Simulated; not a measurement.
# AsH3Li, charge +1: a pair, distance and slip

A grid of calculations on AsH₃Li, charge +1, to see where the energy is lowest and how it rises around there.

Computed with an electronic-structure code. Level: RHF-MP2, frozen core/def2-TZVPD.

## 1. Starting geometry

5 atoms, charge 1, spin multiplicity 1.

Atoms are counted from 1 here; the program's logs count them from 0.

Bond lengths: Li1–As2 2.564 Å, As2–H3 1.520 Å, As2–H4 1.520 Å, As2–H5 1.520 Å. Angles: Li1–As2–H3 120.3°, Li1–As2–H4 120.3°, Li1–As2–H5 118.2°, H3–As2–H4 97.9°, H3–As2–H5 97.6°, H4–As2–H5 97.6°.

Geometry (Å):

```xyz
5

Li   -0.0931    0.0759   -2.4988
As   -0.0100   -0.0049    0.0624
H    -0.8984    0.9106    0.8887
H    -0.3056   -1.3010    0.7988
H     1.3073    0.3194    0.7489
```

This geometry comes from a loose relaxation at PBE in a small basis, which is not shown.

## 2. Relaxing the molecule

input.yaml reads:

```yaml
crystal:
  periodic: [false, false, false]
  atoms:
    - { symbol: Li, position_ang: [-0.093144, 0.075935, -2.498795] }
    - { symbol: As, position_ang: [-0.010002, -0.004861, 0.062436] }
    - { symbol: H, position_ang: [-0.89843, 0.910576, 0.888659] }
    - { symbol: H, position_ang: [-0.305585, -1.301016, 0.798766] }
    - { symbol: H, position_ang: [1.307261, 0.319365, 0.748934] }
total_charge: 1
basis:
  gaussian: { orbitals: def2-TZVPD }
hamiltonian:
  xc: hf
output:
  forces: true
correlation:
  method: mp2
relax:
  f_tol: 0.003
  max_steps: 120
```

Run with:

```console
$ dft run input.yaml --threads 1 --pin off --max-ram 2560MiB --backend cpu --events-out ev --progress --plain --runs-dir out
```

Standard output (excerpt; [...] marks lines left out):

```text
Warning: RAYON_NUM_THREADS=1 ignored (pool sized by the plan → 1); use --threads N
[...]
Functional definition: HF
[...]
846 factors; integrals over basis functions are off by at most 4.2e-4 eV
[...]
mean field -61040.73250634 eV, -2243.2055447135 hartree, gradient 2.7e-6 eV, S^2 0.000000; 0 other end points of the search recorded, 0 dependent functions left out
9 core orbitals not correlated: weight in the atoms' cores, before any rotation towards them, 1.000 or more for the frozen orbitals, at most 0.000 for the correlated occupied ones
reference -61040.73250634 eV, -2243.2055447135 hartree; 10, 10 occupied and 79, 79 virtual orbitals, 846 factors
second order -8.35858449 eV of doubles, -0.00000000 eV of singles
[...]
relax step   1: F+E_penalty+E_count = -61049.09109083 eV  Δ(F+E_penalty+E_count) = +0.000e0 eV  max|allowed force component| = 9.424e-1 eV/Å  Δτ_max = 0.0000 Å  (43 SCF iters, accepted)
[...]
relax step   3: F+E_penalty+E_count = -61049.11440515 eV  Δ(F+E_penalty+E_count) = -4.510e-4 eV  max|allowed force component| = 1.512e-2 eV/Å  Δτ_max = 0.0087 Å  (31 SCF iters, accepted)
[...]
relax step   4: F+E_penalty+E_count = -61049.11446665 eV  Δ(F+E_penalty+E_count) = -6.150e-5 eV  max|allowed force component| = 2.040e-3 eV/Å  Δτ_max = 0.0040 Å  (30 SCF iters, accepted)
[...]
846 factors; integrals over basis functions are off by at most 4.1e-4 eV
mean field -61040.76401324 eV, -2243.2067025708 hartree, gradient 3.2e-6 eV, S^2 0.000000; 1 other end points of the search recorded, 0 dependent functions left out
9 core orbitals not correlated: weight in the atoms' cores, before any rotation towards them, 1.000 or more for the frozen orbitals, at most 0.000 for the correlated occupied ones
reference -61040.76401324 eV, -2243.2067025708 hartree; 10, 10 occupied and 79, 79 virtual orbitals, 846 factors
second order -8.35045341 eV of doubles, -0.00000000 eV of singles
[...]
Total energy: -61049.11446665 eV, -2243.5135760734 hartree
Atom 0 at    -0.106254     0.072364    -2.492590 Å, force    -0.000287    -0.000039    -0.000309 eV/Å
Atom 1 at     0.003576    -0.002566     0.085970 Å, force    -0.001503     0.000490     0.002040 eV/Å
Atom 2 at    -0.891078     0.901415     0.868890 Å, force     0.000773     0.000340    -0.001391 eV/Å
Atom 3 at    -0.304784    -1.288413     0.780207 Å, force     0.001193    -0.000256    -0.000760 eV/Å
Atom 4 at     1.298639     0.317199     0.757523 Å, force    -0.000175    -0.000535     0.000420 eV/Å
Dipole moment:    -0.073000     0.049863    -1.715851 e Å
Checks for a lower state left out: cluster_reference
```

Run time: 8.5 s. Hardware: 1 thread of Intel Xeon 6975P-C (Granite Rapids), shared host; peak memory 0.22 GiB.

Relaxation path:

| step | energy from step 1 (eV) | largest force component (eV/Å) |
| --- | --- | --- |
| 1 | 0.0000 | 0.9424 |
| 2 | -0.0229 | 0.0639 |
| 3 | -0.0233 | 0.0151 |
| 4 | -0.0234 | 0.0020 |

Distances of close pairs at the start and the end, largest changes first:

```csv
bond,before (Å),after (Å),change (Å)
As2–H5,1.520,1.493,-0.027
As2–H3,1.520,1.494,-0.026
As2–H4,1.520,1.493,-0.026
Li1–As2,2.564,2.582,+0.018
```

## 3. The part AsH₃ alone, at the geometry typed

input.yaml reads:

```yaml
crystal:
  periodic: [false, false, false]
  atoms:
    - { symbol: As, position_ang: [0.003576, -0.002566, 0.08597] }
    - { symbol: H, position_ang: [-0.891078, 0.901415, 0.86889] }
    - { symbol: H, position_ang: [-0.304784, -1.288413, 0.780207] }
    - { symbol: H, position_ang: [1.298639, 0.317199, 0.757523] }
basis:
  gaussian: { orbitals: def2-TZVPD }
hamiltonian:
  xc: hf
output:
  forces: true
correlation:
  method: mp2
```

Run with:

```console
$ dft run input.yaml --threads 1 --pin off --max-ram 2560MiB --backend cpu --events-out ev --progress --plain --runs-dir out
```

Standard output (excerpt; [...] marks lines left out):

```text
Warning: RAYON_NUM_THREADS=1 ignored (pool sized by the plan → 1); use --threads N
[...]
[... 1 set-up line as earlier in the session ...]
[...]
575 factors; integrals over basis functions are off by at most 5.9e-4 eV
[...]
mean field -60842.75751697 eV, -2235.9300980466 hartree, gradient 2.3e-6 eV, S^2 0.000000; 0 other end points of the search recorded, 0 dependent functions left out
9 core orbitals not correlated: weight in the atoms' cores, before any rotation towards them, 1.000 or more for the frozen orbitals, at most 0.000 for the correlated occupied ones
reference -60842.75751697 eV, -2235.9300980466 hartree; 9, 9 occupied and 63, 63 virtual orbitals, 575 factors
second order -7.56932398 eV of doubles, -0.00000000 eV of singles
[...]
Total energy: -60850.32684096 eV, -2236.2082655723 hartree
Atom 0 at     0.003576    -0.002566     0.085970 Å, force    -0.055714     0.036704    -1.250221 eV/Å
Atom 1 at    -0.891078     0.901415     0.868890 Å, force     0.010343    -0.003414     0.416647 eV/Å
Atom 2 at    -0.304784    -1.288413     0.780207 Å, force     0.016043    -0.023797     0.416513 eV/Å
Atom 3 at     1.298639     0.317199     0.757523 Å, force     0.029328    -0.009492     0.417062 eV/Å
Dipole moment:     0.005396    -0.003598     0.123952 e Å
```

Run time: 0.84 s. Hardware: 1 thread of Intel Xeon 6975P-C (Granite Rapids), shared host; peak memory 0.15 GiB.

## 4. The part Li+ alone, at the geometry typed

input.yaml reads:

```yaml
crystal:
  periodic: [false, false, false]
  atoms:
    - { symbol: Li, position_ang: [-0.106254, 0.072364, -2.49259] }
total_charge: 1
basis:
  gaussian: { orbitals: def2-TZVPD }
hamiltonian:
  xc: hf
correlation:
  method: mp2
```

Run with:

```console
$ dft run input.yaml --threads 1 --pin off --max-ram 2560MiB --backend cpu --events-out ev --progress --plain --runs-dir out
```

Standard output:

```text
Warning: RAYON_NUM_THREADS=1 ignored (pool sized by the plan → 1); use --threads N
Engine: dft, x86_64-unknown-linux-gnu
[... 1 set-up line as earlier in the session ...]
  exchange = exact_x
  correlation = 0
73 factors; integrals over basis functions are off by at most 1.7e-4 eV
mean field evaluation 1: about -196.9117 eV, gradient 2.2e-2 eV
mean field evaluation 2: about -196.9117 eV, gradient 2.2e-2 eV
mean field evaluation 4: about -196.9117 eV, gradient 9.3e-7 eV
mean field -196.91172360 eV, -7.2363723707 hartree, gradient 9.3e-7 eV, S^2 0.000000; 0 other end points of the search recorded, 0 dependent functions left out
reference -196.91172360 eV, -7.2363723707 hartree; 1, 1 occupied and 16, 16 virtual orbitals, 73 factors
second order -0.81477007 eV of doubles, -0.00000000 eV of singles
Total energy: -197.72649367 eV, -7.2663146184 hartree
```

It took 0.04 s on 1 thread of Intel Xeon 6975P-C (Granite Rapids), shared host; peak memory 0.089 GiB.

## 5. The grid

First coordinate, separation of As2 and Li1 along their line in the relaxed pair: 15 values from 2.169 to 3.569 Å. Second coordinate, sideways slip of Li1: 15 values from −1.500 Å.

Nothing else is relaxed (both partners rigid). Energies count from the ion and the molecule far apart, frozen as in the relaxed pair, each in its own basis (no counterpoise correction). Points are written as (first, second).

Of the runs on the grid, 3 are shown in the steps below; the others differ only in the two coordinates.

## 6. Point (2.596 Å, 0.000 Å)

input.yaml reads:

```yaml
crystal:
  periodic: [false, false, false]
  atoms:
    - { symbol: Li, position_ang: [-0.10685, 0.072771, -2.506586] }
    - { symbol: As, position_ang: [0.003576, -0.002566, 0.08597] }
    - { symbol: H, position_ang: [-0.891078, 0.901415, 0.86889] }
    - { symbol: H, position_ang: [-0.304784, -1.288413, 0.780207] }
    - { symbol: H, position_ang: [1.298639, 0.317199, 0.757523] }
total_charge: 1
basis:
  gaussian: { orbitals: def2-TZVPD }
hamiltonian:
  xc: hf
output:
  forces: true
correlation:
  method: mp2
```

Run with:

```console
$ dft run input.yaml --threads 1 --pin off --max-ram 2560MiB --backend cpu --events-out ev --progress --plain --runs-dir out
```

Standard output (excerpt; [...] marks lines left out):

```text
Warning: RAYON_NUM_THREADS=1 ignored (pool sized by the plan → 1); use --threads N
[...]
[... 1 set-up line as earlier in the session ...]
[...]
764 factors; integrals over basis functions are off by at most 7.8e-4 eV
[...]
mean field -61040.76479618 eV, -2243.2067313431 hartree, gradient 2.4e-6 eV, S^2 0.000000; 0 other end points of the search recorded, 0 dependent functions left out
9 core orbitals not correlated: weight in the atoms' cores, before any rotation towards them, 1.000 or more for the frozen orbitals, at most 0.000 for the correlated occupied ones
reference -61040.76479618 eV, -2243.2067313431 hartree; 10, 10 occupied and 79, 79 virtual orbitals, 764 factors
second order -8.34936579 eV of doubles, -0.00000000 eV of singles
[...]
Total energy: -61049.11416196 eV, -2243.5135648764 hartree
Atom 0 at    -0.106850     0.072771    -2.506586 Å, force     0.001249    -0.001085     0.035709 eV/Å
Atom 1 at     0.003576    -0.002566     0.085970 Å, force    -0.003160     0.001608    -0.036452 eV/Å
Atom 2 at    -0.891078     0.901415     0.868890 Å, force     0.000592     0.000529    -0.000554 eV/Å
Atom 3 at    -0.304784    -1.288413     0.780207 Å, force     0.001151    -0.000573     0.000059 eV/Å
Atom 4 at     1.298639     0.317199     0.757523 Å, force     0.000167    -0.000478     0.001238 eV/Å
Dipole moment:    -0.073551     0.050239    -1.728793 e Å
```

Wall time 1.4 s (1 thread of Intel Xeon 6975P-C (Granite Rapids), shared host); peak memory 0.2 GiB.

Energy on the map's scale: −1.061 eV.

## 7. Point (2.331 Å, 1.286 Å)

input.yaml: that of step 6 with these lines changed.

```diff
@@ -3,3 +3,3 @@
   atoms:
-    - { symbol: Li, position_ang: [-0.10685, 0.072771, -2.506586] }
+    - { symbol: Li, position_ang: [1.066624, 0.614588, -2.275471] }
     - { symbol: As, position_ang: [0.003576, -0.002566, 0.08597] }
```

Run with:

```console
$ dft run input.yaml --threads 1 --pin off --max-ram 2560MiB --backend cpu --events-out ev --progress --plain --runs-dir out
```

Standard output (excerpt; [...] marks lines left out):

```text
Warning: RAYON_NUM_THREADS=1 ignored (pool sized by the plan → 1); use --threads N
[...]
[... 1 set-up line as earlier in the session ...]
[...]
764 factors; integrals over basis functions are off by at most 5.9e-4 eV
[...]
mean field -61040.59971707 eV, -2243.2006647980 hartree, gradient 2.1e-6 eV, S^2 0.000000; 0 other end points of the search recorded, 0 dependent functions left out
9 core orbitals not correlated: weight in the atoms' cores, before any rotation towards them, 1.000 or more for the frozen orbitals, at most 0.000 for the correlated occupied ones
reference -61040.59971707 eV, -2243.2006647980 hartree; 10, 10 occupied and 79, 79 virtual orbitals, 764 factors
second order -8.36902764 eV of doubles, -0.00000000 eV of singles
[...]
Total energy: -61048.96874472 eV, -2243.5082208912 hartree
Atom 0 at     1.066624     0.614588    -2.275471 Å, force    -0.211679    -0.107515     0.042775 eV/Å
Atom 1 at     0.003576    -0.002566     0.085970 Å, force     0.051680     0.080713    -0.280915 eV/Å
Atom 2 at    -0.891078     0.901415     0.868890 Å, force     0.054937     0.036865    -0.031711 eV/Å
Atom 3 at    -0.304784    -1.288413     0.780207 Å, force     0.065105    -0.005234    -0.119491 eV/Å
Atom 4 at     1.298639     0.317199     0.757523 Å, force     0.039957    -0.004828     0.389343 eV/Å
Dipole moment:     0.756282     0.433115    -1.577458 e Å
```

It took 1.9 s on 1 thread of Intel Xeon 6975P-C (Granite Rapids), shared host; peak memory 0.2 GiB.

That is −0.915 eV from the zero.

## 8. The run at (2.411 Å, 0.857 Å)

input.yaml: that of step 7 with these lines changed.

```diff
@@ -3,3 +3,3 @@
   atoms:
-    - { symbol: Li, position_ang: [1.066624, 0.614588, -2.275471] }
+    - { symbol: Li, position_ang: [0.675519, 0.433598, -2.344178] }
     - { symbol: As, position_ang: [0.003576, -0.002566, 0.08597] }
```

Run with:

```console
$ dft run input.yaml --threads 1 --pin off --max-ram 2560MiB --backend cpu --events-out ev --progress --plain --runs-dir out
```

Standard output (excerpt; [...] marks lines left out):

```text
Warning: RAYON_NUM_THREADS=1 ignored (pool sized by the plan → 1); use --threads N
[...]
[... 1 set-up line as earlier in the session ...]
[...]
764 factors; integrals over basis functions are off by at most 6.3e-4 eV
[...]
mean field -61040.68246170 eV, -2243.2037056067 hartree, gradient 2.3e-6 eV, S^2 0.000000; 0 other end points of the search recorded, 0 dependent functions left out
9 core orbitals not correlated: weight in the atoms' cores, before any rotation towards them, 1.000 or more for the frozen orbitals, at most 0.000 for the correlated occupied ones
reference -61040.68246170 eV, -2243.2037056067 hartree; 10, 10 occupied and 79, 79 virtual orbitals, 764 factors
second order -8.36376613 eV of doubles, -0.00000000 eV of singles
[...]
Total energy: -61049.04622782 eV, -2243.5110683426 hartree
Atom 0 at     0.675519     0.433598    -2.344178 Å, force    -0.107580    -0.047745    -0.118199 eV/Å
Atom 1 at     0.003576    -0.002566     0.085970 Å, force     0.014905     0.027811     0.018516 eV/Å
Atom 2 at    -0.891078     0.901415     0.868890 Å, force     0.033897     0.025256    -0.045789 eV/Å
Atom 3 at    -0.304784    -1.288413     0.780207 Å, force     0.037882    -0.002034    -0.111242 eV/Å
Atom 4 at     1.298639     0.317199     0.757523 Å, force     0.020896    -0.003288     0.256714 eV/Å
Dipole moment:     0.471228     0.300438    -1.604770 e Å
```

It took 1.6 s on 1 thread of Intel Xeon 6975P-C (Granite Rapids), shared host; peak memory 0.2 GiB.

That is −0.993 eV from the zero.

## 9. The map

225 points were computed. Energies in eV, from the ion and the molecule far apart, frozen as in the relaxed pair, each in its own basis (no counterpoise correction):

```tsv
sideways slip of Li1 (Å) ↓, separation of As2 and Li1 along their line in the relaxed pair (Å) →	2.169	2.204	2.261	2.331	2.411	2.500	2.596	2.699	2.808	2.923	3.043	3.168	3.297	3.431	3.569
1.500	−0.864	−0.865	−0.862	−0.855	−0.840	−0.819	−0.790	−0.756	−0.716	−0.673	−0.628	−0.581	−0.535	−0.490	−0.446
1.286	−0.898	−0.906	−0.914	−0.915	−0.908	−0.891	−0.864	−0.829	−0.787	−0.740	−0.690	−0.638	−0.586	−0.535	−0.486
1.071	−0.899	−0.918	−0.941	−0.956	−0.960	−0.950	−0.928	−0.895	−0.852	−0.802	−0.748	−0.691	−0.634	−0.578	−0.523
0.857	−0.867	−0.900	−0.941	−0.974	−0.993	−0.995	−0.979	−0.949	−0.907	−0.856	−0.798	−0.738	−0.676	−0.615	−0.556
0.643	−0.810	−0.858	−0.921	−0.974	−1.010	−1.024	−1.017	−0.992	−0.952	−0.900	−0.840	−0.776	−0.711	−0.646	−0.584
0.429	−0.746	−0.809	−0.891	−0.964	−1.015	−1.041	−1.042	−1.022	−0.984	−0.932	−0.871	−0.805	−0.738	−0.670	−0.605
0.214	−0.695	−0.768	−0.865	−0.951	−1.014	−1.049	−1.056	−1.040	−1.003	−0.952	−0.891	−0.823	−0.754	−0.685	−0.617
0.000	−0.675	−0.753	−0.855	−0.946	−1.013	−1.051	−1.061	−1.045	−1.010	−0.959	−0.897	−0.829	−0.759	−0.690	−0.622
−0.214	−0.695	−0.768	−0.865	−0.952	−1.014	−1.049	−1.056	−1.040	−1.003	−0.952	−0.891	−0.823	−0.754	−0.685	−0.618
−0.429	−0.745	−0.808	−0.891	−0.963	−1.014	−1.041	−1.042	−1.022	−0.984	−0.932	−0.871	−0.805	−0.738	−0.670	−0.605
−0.643	−0.808	−0.857	−0.920	−0.973	−1.009	−1.023	−1.017	−0.992	−0.951	−0.899	−0.840	−0.776	−0.711	−0.646	−0.584
−0.857	−0.863	−0.896	−0.938	−0.972	−0.991	−0.993	−0.978	−0.948	−0.906	−0.855	−0.798	−0.737	−0.676	−0.615	−0.556
−1.071	−0.893	−0.912	−0.935	−0.951	−0.956	−0.947	−0.926	−0.892	−0.850	−0.800	−0.746	−0.690	−0.633	−0.577	−0.523
−1.286	−0.889	−0.898	−0.906	−0.909	−0.902	−0.886	−0.860	−0.825	−0.784	−0.737	−0.688	−0.636	−0.585	−0.534	−0.485
−1.500	−0.851	−0.853	−0.852	−0.846	−0.833	−0.812	−0.784	−0.751	−0.712	−0.669	−0.625	−0.579	−0.533	−0.488	−0.445
```

On the same grid, largest force on an atom (eV/Å):

```
sideways slip of Li1 (Å) ↓, separation of As2 and Li1 along their line in the relaxed pair (Å) →  2.169  2.204  2.261  2.331  2.411  2.500  2.596  2.699  2.808  2.923  3.043  3.168  3.297  3.431  3.569
                                                                                           1.500   0.48   0.47   0.46   0.50   0.58   0.65   0.71   0.76   0.80   0.82   0.85   0.87   0.88   0.90   0.91
                                                                                           1.286   0.43   0.42   0.41   0.39   0.42   0.53   0.62   0.69   0.75   0.79   0.82   0.85   0.87   0.88   0.90
                                                                                           1.071   0.61   0.48   0.35   0.33   0.32   0.38   0.51   0.61   0.69   0.75   0.79   0.82   0.85   0.87   0.89
                                                                                           0.857   1.05   0.87   0.61   0.35   0.26   0.25   0.38   0.52   0.63   0.70   0.76   0.80   0.83   0.86   0.88
                                                                                           0.643   1.53   1.29   0.94   0.60   0.30   0.18   0.26   0.43   0.56   0.66   0.73   0.78   0.82   0.84   0.87
                                                                                           0.429   1.97   1.67   1.26   0.84   0.46   0.16   0.15   0.35   0.50   0.62   0.70   0.76   0.80   0.84   0.86
                                                                                           0.214   2.28   1.95   1.48   1.01   0.59   0.23   0.07   0.29   0.47   0.59   0.68   0.75   0.80   0.83   0.86
                                                                                           0.000   2.40   2.05   1.56   1.07   0.64   0.26   0.04   0.27   0.45   0.58   0.68   0.74   0.79   0.83   0.85
                                                                                          −0.214   2.28   1.95   1.48   1.01   0.59   0.23   0.07   0.29   0.47   0.59   0.68   0.75   0.80   0.83   0.86
                                                                                          −0.429   1.97   1.68   1.26   0.84   0.46   0.16   0.15   0.35   0.51   0.62   0.70   0.76   0.80   0.84   0.86
                                                                                          −0.643   1.53   1.29   0.95   0.60   0.30   0.14   0.27   0.44   0.57   0.66   0.73   0.78   0.82   0.85   0.87
                                                                                          −0.857   1.06   0.87   0.61   0.36   0.18   0.24   0.40   0.53   0.64   0.71   0.77   0.81   0.84   0.86   0.88
                                                                                          −1.071   0.62   0.50   0.33   0.23   0.26   0.41   0.53   0.63   0.70   0.76   0.80   0.83   0.85   0.87   0.89
                                                                                          −1.286   0.31   0.29   0.28   0.34   0.46   0.56   0.65   0.71   0.77   0.80   0.83   0.85   0.87   0.89   0.90
                                                                                          −1.500   0.34   0.38   0.46   0.55   0.62   0.69   0.74   0.78   0.82   0.84   0.86   0.87   0.89   0.90   0.91
```

## 10. Results

| quantity | value |
| --- | --- |
| lowest point | (2.596 Å, 0.000 Å), −1.061 eV |
| highest computed point | (3.569 Å, −1.500 Å), 0.616 eV above the lowest |
| largest force on an atom (eV/Å) | 0.04 at (2.596 Å, 0.000 Å) to 2.40 at (2.169 Å, 0.000 Å); 0.04 at the lowest point |
| time for the whole task | 5.8 min on 1 thread, shared host |

The lowest computed point is at (2.596 Å, 0.000 Å), −1.061 eV from the ion and the molecule far apart, frozen as in the relaxed pair, each in its own basis (no counterpoise correction). The grid shows no other well, apart from its symmetry copies. The highest computed point, (3.569 Å, −1.500 Å), lies 0.616 eV above the lowest. Round the minimum the two coordinates are nearly uncoupled. No counterpoise correction was made.
